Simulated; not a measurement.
# Cd2SeO (ordered alloy on zincblende lattice): maximally localised Wannier functions

Where do the localised orbitals of Cd2SeO (ordered alloy on zincblende lattice) sit, how far are they spread, and how do the settings change that? Plan: PBE, anion s p, 4×4×4; PBE, anion s p, 4×4×2; PBE, anion s p, 6×6×4; PBE, anion p, 4×4×4; PBE, metal d and anion p, 4×4×4; PBE, metal d and anion p, disentangled, 4×4×4; PBE, metal d, 4×4×4; r2SCAN, anion s p, 4×4×4; r2SCAN, metal d and anion p, 4×4×4; r2SCAN, anion p, 4×4×4; HSE06, anion s p, 4×4×4; HSE06, metal d, 4×4×4 (level, trial orbitals, Wannier mesh).

Computed with an electronic-structure code (plane waves, PAW, unless a step's input says otherwise).

### 1 Starting point

Symmetry: P-4m2, No. 115, tetragonal system. The conventional cell has a = 4.017 Å, b = 4.017 Å, c = 5.361 Å, α = 90.00°, β = 90.00°, γ = 90.00°. O (site symmetry -4m2) has 4 Cd at 2.25 Å as nearest neighbours. Cd (site symmetry 2mm) is surrounded by 2 O at 2.25 Å and 2 Se at 2.62 Å. Se (site symmetry -4m2) has 4 Cd at 2.62 Å as nearest neighbours.

Structure file:

```
O Cd Se
1.0
     4.01694    0.00000    0.00000
     0.00000    4.01694    0.00000
     0.00000    0.00000    5.36109
O Cd Se
1 2 1
Direct
  0.00000 0.00000 0.00000
  0.00000 0.50000 0.81257
  0.50000 0.00000 0.18743
  0.50000 0.50000 0.50000
```

The cell was relaxed beforehand with r2SCAN; those runs aren't shown.

### 2 PBE, anion s p, 4×4×4

input.yaml

```yaml
crystal:
  lattice:
    - [4.016940725, 0.0, 0.0]
    - [0.0, 4.016940725, 0.0]
    - [0.0, 0.0, 5.361094123]
  atoms:
    - { symbol: O, position: [0.0, 0.0, 0.0] }
    - { symbol: Cd, position: [0.0, 0.5, 0.8125683485] }
    - { symbol: Se, position: [0.5, 0.5, 0.5] }
    - { symbol: Cd, position: [0.5, 0.0, 0.1874316515] }
kpoints:
  mp_grid: { grid: [6, 6, 4] }
  band_path:
    path:
      - [[0.0, 0.0, 0.0], [1.80490162933e-51, 0.5, 5.524942182497e-68], [0.5, 0.5, -1.2815591598e-33], [0.0, 0.0, 0.0], [-2.695828809446e-51, 0.0, 0.5], [-5.714494437204e-50, 0.5, 0.5], [0.5, 0.5, 0.5], [-2.695828809446e-51, 0.0, 0.5]]
      - [[1.80490162933e-51, 0.5, 5.524942182497e-68], [-5.714494437204e-50, 0.5, 0.5]]
      - [[0.5, 0.5, -1.2815591598e-33], [0.5, 0.5, 0.5]]
    npoints: 10
hamiltonian:
  xc: pbe
scf:
  occupations: { method: fermi_dirac, width: 0.02 }
  n_extra_bands: 6
output:
  forces: false
  stress: false
  eigenvalues: true
  wannier:
    kmesh: [4, 4, 4]
    projections:
      - { species: O, l: s, shell: 2 }
      - { species: O, l: p, shell: 2 }
      - { species: Se, l: s, shell: 4 }
      - { species: Se, l: p, shell: 4 }
    minimise: true
    write_hr: true
    conv_tol: 1.0e-08
    max_iter: 3000
  write_density: true
  write_potential: true
  elf: true
  volumetric_format: npy
```

The run is started by

```sh
> dft run input.yaml --threads 4 --pin off --max-ram 3686MiB --backend cpu --events-out ev --progress --plain --runs-dir out
```

Further steps of the session: PBE, anion s p, 4×4×2; PBE, anion s p, 6×6×4; PBE, anion p, 4×4×4; PBE, metal d and anion p, 4×4×4; PBE, metal d and anion p, disentangled, 4×4×4; PBE, metal d, 4×4×4; r2SCAN, anion s p, 4×4×4; r2SCAN, metal d and anion p, 4×4×4; r2SCAN, anion p, 4×4×4; HSE06, anion s p, 4×4×4; HSE06, metal d, 4×4×4.

**Question.** What will the summary of the whole plan be? Wanted: total spread, PBE, anion s p, 4×4×4; total spread, PBE, anion s p, 4×4×2; total spread, PBE, anion s p, 6×6×4; total spread, PBE, anion p, 4×4×4; total spread, PBE, metal d and anion p, 4×4×4; total spread, PBE, metal d and anion p, disentangled, 4×4×4; total spread, PBE, metal d, 4×4×4; total spread, r2SCAN, anion s p, 4×4×4; total spread, r2SCAN, metal d and anion p, 4×4×4.

The runs gave:

| quantity | value |
| --- | --- |
| total spread, PBE, anion s p, 4×4×4 | 14.16 Å² over 8 functions |
| total spread, PBE, anion s p, 4×4×2 | 13.43 Å² over 8 functions |
| total spread, PBE, anion s p, 6×6×4 | 14.78 Å² over 8 functions |
| total spread, PBE, anion p, 4×4×4 | 13.98 Å² over 6 functions |
| total spread, PBE, metal d and anion p, 4×4×4 | 16.97 Å² over 16 functions |
| total spread, PBE, metal d and anion p, disentangled, 4×4×4 | 18.75 Å² over 16 functions |
| total spread, PBE, metal d, 4×4×4 | 9.13 Å² over 10 functions |
| total spread, r2SCAN, anion s p, 4×4×4 | 13.75 Å² over 8 functions |
| total spread, r2SCAN, metal d and anion p, 4×4×4 | 16.59 Å² over 16 functions |
| total spread, r2SCAN, anion p, 4×4×4 | 13.54 Å² over 6 functions |
| total spread, HSE06, anion s p, 4×4×4 | 13.52 Å² over 8 functions |
| total spread, HSE06, metal d, 4×4×4 | 8.62 Å² over 10 functions |
| centres of the first set | 0.40 to 0.64 Å from the nearest atom |

With PBE, anion s p, 4×4×4 the 8 functions move off the atoms, with a mean spread of 1.77 Å²; 95 % of the total is gauge invariant. The total spread goes from 13.43 Å² on 4×4×2 to 14.78 Å² on 6×6×4: finite differences in k understate it on coarse meshes, while the largest miss of a band goes from 0.52 to 0.37 eV. On one set and mesh the functional gives 14.16 (PBE), 13.75 (r2SCAN), 13.52 (HSE06) Å². The disentangled models miss some band by up to 1.9 eV, which may lie outside their frozen windows.

Run times: 12 timed runs behind this (inputs of 4 atoms) took 7.5 s to 2.3 min of wall time each (median 11 s), on 4 threads of Arm Neoverse V1. The hosts were shared, so the times are rough. The program was a development build.
